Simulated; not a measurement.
# AuCl3: the cost of one run

Method: DFT PBE+U (U_eff = 4 eV on Au d), plane waves, PAW, no spin–orbit coupling unless a run says so.

### Step 1. The system as given

The structure is cubic, space group Pm-3m (No. 221). The conventional cell has a = 5.355 Å, b = 5.355 Å, c = 5.355 Å, α = 90.00°, β = 90.00°, γ = 90.00°. Au (site symmetry m-3m) is surrounded by 6 Cl at 2.68 Å. Cl (site symmetry 4/mmm) has 2 Au at 2.68 Å in its first shell of neighbours.

Structure file:

```xyz
4
Lattice="5.3552 0.0000 0.0000 0.0000 5.3552 0.0000 0.0000 0.0000 5.3552" Properties=species:S:1:pos:R:3 pbc="T T T"
Au    0.0000    0.0000    0.0000
Cl    2.6776    0.0000    0.0000
Cl    0.0000    0.0000    2.6776
Cl    0.0000    2.6776    0.0000
```

Magnetic order typed: ferromagnetic.

An earlier series on this cell reached its lowest free state from «natural orbitals of the symmetric run, filled by rank», perhaps among other starts.

### Step 2. Random orbitals: single harmonics, second filling

input.yaml reads:

```yaml
crystal:
  lattice:
    - [5.35523281, 0.0, 0.0]
    - [0.0, 5.35523281, 0.0]
    - [0.0, 0.0, 5.35523281]
  atoms:
    - { symbol: Au, position: [0.0, 0.0, 0.0], spin: 0.3 }
    - { symbol: Cl, position: [0.5, 0.0, 0.0] }
    - { symbol: Cl, position: [0.0, 0.0, 0.5] }
    - { symbol: Cl, position: [0.0, 0.5, 0.0] }
basis:
  ecutwfc: 420
  ecutrho_ratio: 4
kpoints:
  mp_grid: { grid: [4, 4, 4] }
hamiltonian:
  xc: pbe
  hubbard:
    sites:
      - { site: 0, l: d, u_eff: 4.0, starting_ns: [{ spin: up, occupation_matrix: s0up }, { spin: down, occupation_matrix: s0down }] }
    occupation_matrices:
      s0up:
        matrix:
          - [0.02, 0.0, 0.0, 0.0, 0.0]
          - [0.0, 0.97, 0.0, 0.0, 0.0]
          - [0.0, 0.0, 0.97, 0.0, 0.0]
          - [0.0, 0.0, 0.0, 0.97, 0.0]
          - [0.0, 0.0, 0.0, 0.0, 0.97]
      s0down:
        matrix:
          - [0.97, 0.0, 0.0, 0.0, 0.0]
          - [0.0, 0.02, 0.0, 0.0, 0.0]
          - [0.0, 0.0, 0.97, 0.0, 0.0]
          - [0.0, 0.0, 0.0, 0.97, 0.0]
          - [0.0, 0.0, 0.0, 0.0, 0.97]
    ns_hold: until_converged
scf:
  occupations: { method: gaussian, width: 0.05 }
  lower_state_search: "off"
  max_iter: 150
output:
  forces: true
  stress: true
  eigenvalues: true
  populations: true
  hubbard: { sites: [{ site: 0, l: d }] }
magnetization:
  spin_polarized: true
```

The typed matrices put 0.97 on the chosen orbitals and 0.02 on the others, and are held until the SCF converges, then released.

Command:

```console
dft run input.yaml --threads 2 --pin off --max-ram 3072MiB --backend cpu --events-out ev --progress --plain --runs-dir out
```

Q: Estimate wall time and peak memory on 2 threads of Arm Neoverse V1, shared host.

About 34 s, with a peak of 0.51 GiB.
